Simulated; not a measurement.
# A free sheet of Si: band edges up the ladder, part 3 of 3

Aim: the band edges of a free sheet of Si at several levels of theory, all at one geometry, and what each level costs.

DFT PBE+D3(BJ), scalar-relativistic, plane waves, PAW. Earlier steps stand in the parts before. Steps at another level of theory say so in their titles or inputs.

## Step 6: Relaxing again with r2SCAN

Contents of input.yaml:

```yaml
crystal:
  lattice:
    - [3.8472023568, 0.0, 0.0]
    - [-1.9236011784, 3.3317749745, 0.0]
    - [0.0, 0.0, 28.0]
  atoms:
    - { symbol: Si, position: [0.3333333333, 0.6666666667, 0.5084347959] }
    - { symbol: Si, position: [0.6666666667, 0.3333333333, 0.4915652041] }
  periodic: [true, true, false]
basis:
  ecutwfc: 500
kpoints:
  mp_grid: { grid: [15, 15, 1] }
hamiltonian:
  xc: r2scan
scf:
  occupations: { method: gaussian, width: 0.1 }
output:
  forces: true
  stress: true
  eigenvalues: true
  write_density: true
  write_potential: true
  elf: true
  volumetric_format: npy
relax:
  adjacent_minimum: "off"
  f_tol: 0.005
  max_steps: 50
  cell: { stress_2d_tol: 0.02 }
```

Run with:

```
$ dft run input.yaml --threads 1 --pin off --max-ram 2560MiB --backend cpu --events-out ev --progress --plain --runs-dir out
```

What it wrote:

```text
Warning: RAYON_NUM_THREADS=1 ignored (pool sized by the plan → 1); use --threads N
Engine: dft, x86_64-unknown-linux-gnu
Pseudopotentials: kind: paw
Pseudopotential: Si, paw, valence charge 4, recommended cutoff 500 eV (meta_gga), Si.paw
Functional definition: r2SCAN
  parameter k0 = 0.174
  parameter k1 = 0.065
  parameter a1 = 4.9479
  exchange = r2scan_x(k0 = k0, k1 = k1, a1 = a1)
  correlation = r2scan_c
Crystal: 2 atoms, lattice volume = 358.904 Å³
Basis set: ecut = 500 eV, 8965 PW (Γ), exchange–correlation on 120×120×864 points (64 copies of the dense FFT grid, shifted against one another)
Bands: 8, of which v1, the nominal top of the filled ones, is band 4 counted from 1 (3 counted from 0)
Symmetry: 12 space group operations
Space group: P-3m1 (ITA 164), of the structure as read, at distance tolerance 7.1e-5 Å
k-points: 27 of 225
Non-local potential: Si, projectors of the file, l = 0: 2, l = 1: 2, l = 2: 2
PAW form: soft (Blöchl's): semilocal exchange-correlation on the pseudo side does not see the compensation charge
PAW frozen core: Si, regenerated for the run's functional (the file was generated under x = pbe(κ = 0.804, μ = 0.2195149727645171), c = pbe(β = 0.06672455060314922))
PAW one-centre angular grid: Si, 302 points (default); XC on 160 Gauss nodes
Initial density: superposition of atomic densities (neutral atoms: chi_scale 0, normalization atom), corrected by the library's trained network
Initial wavefunctions: pseudopotential atomic-orbital guess
Functional: x = r2scan, c = r2scan; τ floored in thin density (d = 2e-4 eV/Å³)
SCF iter   1: F=—  HF=-1276.692220 eV  |F-HF|=—  |Δ(HF+E_count)|=         —  Δρ=1.25e-3  dr2=6.26e-3  dr2_τ=1.05e-2  ethr=1.77e-3  ⟨swp⟩=10.0  Hψ=2865  notcnv=0
preconditioner: auto → LDOS  [metal: Δε(μ)=0.000 eV  Ē_g=8.969 eV  σ=0.100 eV  W_gap=0.00  n_scr=12 (ndim 8)  ℏωp=5.5 eV  f_vac=0.805  D(μ)=0.20/eV (n_scr^D=2)  β→1.0]
SCF iter   2: F=—  HF=-1276.708397 eV  |F-HF|=—  |Δ(HF+E_count)|=   1.62e-2  Δρ=2.22e-4  dr2=1.68e-4  dr2_τ=1.43e-6  ethr=7.82e-5  ⟨swp⟩=3.6  Hψ=727  notcnv=0
SCF iter   3: F=—  HF=-1276.708488 eV  |F-HF|=—  |Δ(HF+E_count)|=   9.15e-5  Δρ=2.29e-5  dr2=2.14e-6  dr2_τ=1.00e-8  ethr=2.10e-6  ⟨swp⟩=3.0  Hψ=377  notcnv=0
SCF iter   4: F=—  HF=-1276.708471 eV  |F-HF|=—  |Δ(HF+E_count)|=   1.73e-5  Δρ=3.22e-6  dr2=5.11e-8  dr2_τ=3.82e-10  ethr=2.67e-8  ⟨swp⟩=3.5  Hψ=418  notcnv=0
iter 5 did not close the SCF: its close was put off for the readings that it lacked (scf_convergence_deferred on its scf_iter line)
SCF iter   5: F=-1276.708471 eV  HF=-1276.708471 eV  |F-HF|=7.52e-10  |Δ(HF+E_count)|=   8.96e-8  Δρ=6.81e-7  dr2=2.18e-9  dr2_τ=2.69e-11  ethr=6.39e-10  ⟨swp⟩=3.1  Hψ=394  notcnv=0
SCF iter   6: F=-1276.708471 eV  HF=-1276.708471 eV  |F-HF|=1.48e-10  |Δ(HF+E_count)|=   1.22e-9  Δρ=7.20e-8  dr2=2.79e-11  dr2_τ=2.30e-13  ethr=2.73e-11  ⟨swp⟩=14.1  Hψ=2354  notcnv=0
SCF 1 converged in 6 iterations: F = -1276.708471 eV  dr2 = 2.79e-11
relax step   1: F+E_penalty+E_count = -1276.70847128 eV  Δ(F+E_penalty+E_count) = +0.000e0 eV  max|allowed force component| = 1.562e-1 eV/Å  Δτ_max = 0.0000 Å  P = -0.093 N/m  Ω = 358.904 Å³  fix = [c, alpha, beta]  reactions: c +0.000 N/m  (6 SCF iters, dr2 threshold 1.00e-7 eV, accepted)
Crystal: 2 atoms, lattice volume = 359.939 Å³
Basis set: ecut = 500 eV, 9001 PW (Γ), exchange–correlation on 120×120×864 points (64 copies of the dense FFT grid, shifted against one another)
Initial density: handed on by an earlier stage of this run
Initial wavefunctions: those handed on with the density
iter 1 solved again at ethr=4.06e-6 eV; its pass at ethr=3.10e-3 eV (dr2=3.25e-4 eV) is discarded
SCF iter   1: F=—  HF=-1276.711881 eV  |F-HF|=—  |Δ(HF+E_count)|=         —  Δρ=2.20e-4  dr2=2.82e-4  dr2_τ=1.79e-5  ethr=4.06e-6  ⟨swp⟩=3.9  Hψ=2530  notcnv=0
preconditioner: auto → LDOS  [metal: Δε(μ)=0.000 eV  Ē_g=8.990 eV  σ=0.100 eV  W_gap=0.00  n_scr=12 (ndim 8)  ℏωp=5.5 eV  f_vac=0.793  D(μ)=0.20/eV (n_scr^D=2)  β→1.0]
SCF iter   2: F=—  HF=-1276.712428 eV  |F-HF|=—  |Δ(HF+E_count)|=   5.47e-4  Δρ=6.82e-5  dr2=2.95e-5  dr2_τ=2.14e-7  ethr=3.52e-6  ⟨swp⟩=2.0  Hψ=399  notcnv=0
SCF iter   3: F=—  HF=-1276.712405 eV  |F-HF|=—  |Δ(HF+E_count)|=   2.32e-5  Δρ=9.48e-6  dr2=4.75e-7  dr2_τ=1.79e-9  ethr=3.69e-7  ⟨swp⟩=2.7  Hψ=347  notcnv=0
SCF iter   4: F=-1276.712405 eV  HF=-1276.712405 eV  |F-HF|=1.60e-8  |Δ(HF+E_count)|=   5.64e-7  Δρ=1.26e-6  dr2=6.31e-9  dr2_τ=1.01e-10  ethr=2.50e-9  ⟨swp⟩=20.7  Hψ=2638  notcnv=0
SCF 2 converged in 4 iterations: F = -1276.712405 eV  dr2 = 6.31e-9
relax step   2: F+E_penalty+E_count = -1276.71240517 eV  Δ(F+E_penalty+E_count) = -3.934e-3 eV  max|allowed force component| = 9.879e-2 eV/Å  Δτ_max = 0.0164 Å  P = -0.104 N/m  Ω = 359.939 Å³  energy of the carried Pulay correction = -5.265e-6 eV  fix = [c, alpha, beta]  reactions: c -0.000 N/m  (4 SCF iters, dr2 threshold 2.00e-7 eV, accepted)
Crystal: 2 atoms, lattice volume = 360.939 Å³
Basis set: ecut = 500 eV, 9049 PW (Γ), exchange–correlation on 120×120×864 points (64 copies of the dense FFT grid, shifted against one another)
iter 1 solved again at ethr=6.89e-6 eV; its pass at ethr=3.10e-3 eV (dr2=5.51e-4 eV) is discarded
SCF iter   1: F=—  HF=-1276.713941 eV  |F-HF|=—  |Δ(HF+E_count)|=         —  Δρ=3.18e-4  dr2=4.70e-4  dr2_τ=4.69e-5  ethr=6.89e-6  ⟨swp⟩=4.3  Hψ=2543  notcnv=0
preconditioner: auto → LDOS  [metal: Δε(μ)=0.000 eV  Ē_g=9.027 eV  σ=0.100 eV  W_gap=0.00  n_scr=12 (ndim 8)  ℏωp=5.5 eV  f_vac=0.794  D(μ)=0.20/eV (n_scr^D=2)  β→1.0]
SCF iter   2: F=—  HF=-1276.715306 eV  |F-HF|=—  |Δ(HF+E_count)|=   1.36e-3  Δρ=7.73e-5  dr2=3.41e-5  dr2_τ=2.58e-7  ethr=5.87e-6  ⟨swp⟩=2.1  Hψ=415  notcnv=0
SCF iter   3: F=—  HF=-1276.715287 eV  |F-HF|=—  |Δ(HF+E_count)|=   1.95e-5  Δρ=1.21e-5  dr2=9.70e-7  dr2_τ=3.52e-9  ethr=4.26e-7  ⟨swp⟩=2.7  Hψ=355  notcnv=0
SCF iter   4: F=-1276.715288 eV  HF=-1276.715288 eV  |F-HF|=3.67e-8  |Δ(HF+E_count)|=   9.29e-7  Δρ=2.05e-6  dr2=1.64e-8  dr2_τ=2.12e-10  ethr=2.50e-9  ⟨swp⟩=20.4  Hψ=2688  notcnv=0
SCF 3 converged in 4 iterations: F = -1276.715288 eV  dr2 = 1.64e-8
relax step   3: F+E_penalty+E_count = -1276.71528776 eV  Δ(F+E_penalty+E_count) = -2.883e-3 eV  max|allowed force component| = 2.273e-2 eV/Å  Δτ_max = 0.0260 Å  P = -0.041 N/m  Ω = 360.939 Å³  energy of the carried Pulay correction = -1.033e-5 eV  fix = [c, alpha, beta]  reactions: c -0.000 N/m  (4 SCF iters, dr2 threshold 2.00e-7 eV, accepted)
Crystal: 2 atoms, lattice volume = 361.048 Å³
iter 1 solved again at ethr=5.45e-7 eV; its pass at ethr=3.10e-3 eV (dr2=4.36e-5 eV) is discarded
SCF iter   1: F=—  HF=-1276.715360 eV  |F-HF|=—  |Δ(HF+E_count)|=         —  Δρ=1.01e-4  dr2=3.71e-5  dr2_τ=5.72e-6  ethr=5.45e-7  ⟨swp⟩=4.5  Hψ=2495  notcnv=0
preconditioner: auto → LDOS  [metal: Δε(μ)=0.000 eV  Ē_g=9.052 eV  σ=0.100 eV  W_gap=0.00  n_scr=12 (ndim 8)  ℏωp=5.5 eV  f_vac=0.794  D(μ)=0.20/eV (n_scr^D=2)  β→1.0]
SCF iter   2: F=—  HF=-1276.715503 eV  |F-HF|=—  |Δ(HF+E_count)|=   1.43e-4  Δρ=1.86e-5  dr2=1.90e-6  dr2_τ=1.32e-8  ethr=4.64e-7  ⟨swp⟩=2.0  Hψ=328  notcnv=0
SCF iter   3: F=—  HF=-1276.715483 eV  |F-HF|=—  |Δ(HF+E_count)|=   2.00e-5  Δρ=3.34e-6  dr2=8.14e-8  dr2_τ=3.58e-10  ethr=2.37e-8  ⟨swp⟩=3.0  Hψ=373  notcnv=0
SCF iter   4: F=-1276.715484 eV  HF=-1276.715484 eV  |F-HF|=4.25e-9  |Δ(HF+E_count)|=   8.46e-8  Δρ=6.69e-7  dr2=1.81e-9  dr2_τ=1.82e-11  ethr=4.04e-10  ⟨swp⟩=17.9  Hψ=2383  notcnv=0
SCF 4 converged in 4 iterations: F = -1276.715484 eV  dr2 = 1.81e-9
relax step   4: F+E_penalty+E_count = -1276.71548351 eV  Δ(F+E_penalty+E_count) = -1.958e-4 eV  max|allowed force component| = 8.871e-4 eV/Å  Δτ_max = 0.0087 Å  P = +0.011 N/m  Ω = 361.048 Å³  energy of the carried Pulay correction = -1.089e-5 eV  fix = [c, alpha, beta]  reactions: c +0.000 N/m  (4 SCF iters, dr2 threshold 3.23e-8 eV, accepted)
Initial wavefunctions: pseudopotential atomic-orbital guess (no wavefunctions were taken with the density)
iter 1 solved again at ethr=9.98e-7 eV; its pass at ethr=3.10e-3 eV (dr2=7.99e-5 eV) is discarded
SCF iter   1: F=—  HF=-1276.715514 eV  |F-HF|=—  |Δ(HF+E_count)|=         —  Δρ=1.17e-6  dr2=1.79e-9  dr2_τ=4.43e-10  ethr=9.98e-7  ⟨swp⟩=4.5  Hψ=3741  notcnv=0
eigensolver tolerance schedule: the retry pair's looser diagonalisation over-reported the residual by 44645.61 of it (diagonalisation noise at an unbounded share of the residual, at the tolerance the schedule requests for it); recorded, not acted on — ethr = c·dr2/N_el stays at c = 1.0e-1
preconditioner: auto → LDOS  [metal: Δε(μ)=0.000 eV  Ē_g=9.056 eV  σ=0.100 eV  W_gap=0.00  n_scr=12 (ndim 8)  ℏωp=5.5 eV  f_vac=0.793  D(μ)=0.20/eV (n_scr^D=2)  β→1.0]
SCF iter   2: F=—  HF=-1276.715494 eV  |F-HF|=—  |Δ(HF+E_count)|=   2.00e-5  Δρ=4.96e-7  dr2=5.98e-10  dr2_τ=1.74e-11  ethr=2.24e-11  ⟨swp⟩=5.8  Hψ=689  notcnv=0
SCF iter   3: F=—  HF=-1276.715494 eV  |F-HF|=—  |Δ(HF+E_count)|=  3.02e-10  Δρ=5.98e-8  dr2=1.34e-11  dr2_τ=2.55e-13  ethr=7.48e-12  ⟨swp⟩=3.0  Hψ=334  notcnv=0
SCF iter   4: F=-1276.715494 eV  HF=-1276.715494 eV  |F-HF|=5.46e-12  |Δ(HF+E_count)|=  7.16e-11  Δρ=1.05e-8  dr2=4.75e-13  dr2_τ=1.47e-14  ethr=1.00e-12  ⟨swp⟩=15.1  Hψ=1866  notcnv=0
SCF 5 converged in 4 iterations: F = -1276.715494 eV  dr2 = 4.75e-13
relax step   5: F+E_penalty+E_count = -1276.71549436 eV  Δ(F+E_penalty+E_count) = -1.085e-5 eV  max|allowed force component| = 8.756e-4 eV/Å  Δτ_max = 0.0000 Å  P = +0.011 N/m  Ω = 361.048 Å³  fix = [c, alpha, beta]  reactions: c +0.000 N/m  stress off target by 1.06e-2 N/m on what of the cell is left free  SCF on the basis re-selected at this cell (its energy is not comparable with the rows above)  (4 SCF iters)
basis re-selected at this cell: Δ(F+E_penalty+E_count) = -1.085e-5 eV, ΔP = -0.000 N/m vs the last step (what re-selecting the basis moved, of the pressure what is left beyond the Pulay correction that the steps carried, after the strain that the cell walked since its last selection, with what the two solves' SCF thresholds leave and, on support functions, any second-order correction that the steps lacked; it is no measure of the basis error at this ecutwfc). This SCF's stress stands 1.06e-2 N/m from its target on what of the cell is left free (relax.cell.stress_2d_tol is 2.00e-2 N/m) and its largest allowed force component is 8.76e-4 eV/Å (relax.f_tol is 5.00e-3 eV/Å): within both
WARN: The output density's exchange-correlation potential varies sharply where the density is thin. Do not read a vacuum level from v_tot or v_xc, or from such a field of the output density. On a cell that repeats whose density bears no net charge and no dipole along the vacuum's axis use v_es (v_loc + v_h of the components); under efield.dipole_correction with no amplitude use v_es + v_field, which holds any external_charges[].barrier, or the levels of the report's work_function block, which leave it out; under a non-zero efield.amplitude the vacuum is tilted and has no level; on a cell that repeats and bears such a dipole with no correction it is tilted too, and efield.dipole_correction with no amplitude gives each side of its ramp a level where efield: is served; in a cell that repeats whose density bears a net charge (total_charge, or a fill off its count) it is curved and has none; of a slab under crystal.periodic whose density bears no net charge use v_es, which has a level on each side, short of where the two are joined; of another it falls or rises all the way out and has none; of a slab beside external_charges read slab_vacuum_level instead, which it has where they leave it neutral. The grid or the basis barely resolves most such structure, and the values can differ between equally converged runs; as a rule a tighter scf.convergence.dr2_threshold does not remove it. Where the density itself ripples (under the LDA too) a higher basis.ecutwfc lessens it. The files hold the spikes' plane waves up to the density's cutoff. Files: v_tot_of_output_density and the like, and their columns of v_z.tsv (output.write_potential); v_xc_of_output_density and the like, and their columns of v_comp_z.tsv (output.write_potential_components). Measured: with its Gaussian average of σ = 0.25 Å subtracted twice, the exchange-correlation potential is over 0.1 eV at 44 of the grid points where the equally averaged density (valence and model cores) is under 1e-3 e/Å³, and 0.268 eV at the most among them, at an averaged density of 4.5e-9 e/Å³. See output.write_potential in the manual, Limitations
SCF converged after 4 iterations
Free energy (F): -1276.715494 eV
Harris-Foulkes:  -1276.715494 eV  (|F-HF|=5.46e-12)
Internal energy: -1276.714491 eV  (E = F + TS)
E sigma→0 (E₀):  -1276.714993 eV
Entropy (-TS):   -0.001003 eV (-0.502 meV/atom)
Fermi energy:    -4.686876 eV
--- Per-component energies (eV) ---
  E_band       = -80.016876
  E_kinetic    = 78.243656
  E_local      = -2863.238771  (includes V_loc(G=0)·N_el)
  E_nonlocal   = 50.480996
  E_hartree    = 1376.200203
  E_xc         = -101.144290
  E_vxc        = -97.259895  (∫ρ·V_xc dr)
  E_paw        = -1038.884824  (= ΣΔE_a)
  E_vpaw       = -4.827767  (= ΣTr[D̂ρ^β])
  E_aug_tail   = 0.000009  (compensation charges beyond the density's cutoff)
  E_vtau       = 4.184503  (kinetic-family band-sum trace: ∫τ·v_τ [+ j·A + Jᵃ·Aᵃ] dr)
  E_ewald      = 1221.781395
  E_core_change = -0.152866  (= ΣΔE_core)
  E_smearing   = -0.001003  (= −TS)
  E_closure    = -0.000000  (closes the sum)
  Σ components = -1276.715494   (vs F -1276.715494, Δ=0.00e0)
--- Forces (eV/Å), atoms counted from 1 ---
  atom   1  Si     0.00000000    -0.00000000    -0.00087561
  atom   2  Si    -0.00000000     0.00000000     0.00087561
  max |Σ_I F_I| component: 0.00e0 eV/Å
--- 2D stress c σ (N/m, compression-positive) ---
        0.010633      -0.000000       0.000000
       -0.000000       0.010633       0.000000
        0.000000       0.000000       0.000000
  P = ½ c Tr σ = 0.0106 N/m
--- Band table (eV; the first three rows and the last of 27) ---
  k-point 0: bands = ["-16.4965", "-8.0730", "-6.2103", "-6.2103", "-2.4027", "-1.6636", "-1.6285", "-1.6285"]
  k-point 1: bands = ["-16.4414", "-8.0270", "-6.6199", "-6.3096", "-2.1368", "-1.6332", "-1.5603", "-1.4211"]
  k-point 2: bands = ["-16.2767", "-7.9527", "-7.4563", "-6.5583", "-2.2390", "-1.5192 (-1.5192°)", "-0.8495", "-0.7709"]
  k-point 26: bands = ["-13.0362", "-13.0362", "-9.5632", "-4.6869", "-4.6869", "-0.3653", "1.1824", "1.7666"]
  ° read free of the cell's end (the report's vacuum.weakly_bound_levels)
--- Relaxed structure (4 steps of the walk, 4 accepted, 1 SCFs on fresh bases) ---
  F+E_penalty+E_count = -1276.71549436 eV   max|allowed force component| = 8.756e-4 eV/Å   (the final SCF, on the basis selected at the relaxed cell)
  cell:  # Å, volume = 361.0481 Å³
    - [3.858675035825369, 0.0, -1.8827436548258204e-128]
    - [-1.9293375179126846, 3.341710605973599, -6.40145041903025e-129]
    - [-1.3702638292953681e-127, -1.3290955325567963e-127, 28.0]
  atoms:
    - { symbol: Si, position: [0.33333333333333326, 0.6666666666666665, 0.5066111031034622] }
    - { symbol: Si, position: [0.6666666666666666, 0.33333333333333326, 0.4933888968965376] }
```

Wall time 81 s (1 thread of Intel Xeon at 2.70GHz, shared host); peak memory 1.4 GiB.

Relaxation path:

| step | E - E(step 1) (eV/cell) | largest force component (eV/Å) | pressure (GPa) | volume (Å³) |
| --- | --- | --- | --- | --- |
| 1 | 0.0000 | 0.1562 | n/a | 358.90 |
| 2 | -0.0039 | 0.0988 | n/a | 359.94 |
| 3 | -0.0068 | 0.0227 | n/a | 360.94 |
| 4 | -0.0070 | 0.0009 | n/a | 361.05 |
| 5 | -0.0070 | 0.0009 | n/a | 361.05 |

Step 1 is the start. Step 5 repeats the geometry before it on a plane-wave basis chosen anew for that cell, so its energy need not be comparable with the rows above.

|  | before | after | change |
| --- | --- | --- | --- |
| a (Å) | 3.847 | 3.859 | +0.3 % |
| b (Å) | 3.847 | 3.859 | +0.3 % |
| shortest distance (Å) | 2.271 | 2.258 | -0.6 % |
| space group (0.01 Å) | P-3m1 | P-3m1 | same |

The run keeps the 12 symmetry operations of the start, so it could not have lowered the symmetry.

## Step 7: The ladder

```csv
level,k mesh,gap (eV),least direct gap (eV),top at,bottom at,vacuum less top (eV),vacuum less bottom (eV),CPU time (s)
PBE+D3(BJ),15×15×1,0.00,0.00,K,K,4.59,4.59,10
r2SCAN,15×15×1,0.00,0.00,K,K,4.69,4.69,29
```

Gaps are by band count over the mesh and the named points; a gap of 0 means that the bands overlap or touch.

## Step 8: Results

This closing draws on all 3 parts.

| quantity | value |
| --- | --- |
| in-plane lattice constant, PBE | 3.868 Å (+0.5 %) |
| in-plane lattice constant, LDA | 3.824 Å (-0.6 %) |
| in-plane lattice constant, r2SCAN | 3.859 Å (+0.3 %) |
| gap, PBE+D3(BJ) | 0.00 eV |
| gap, r2SCAN | 0.00 eV |

In words: No level opens a gap.
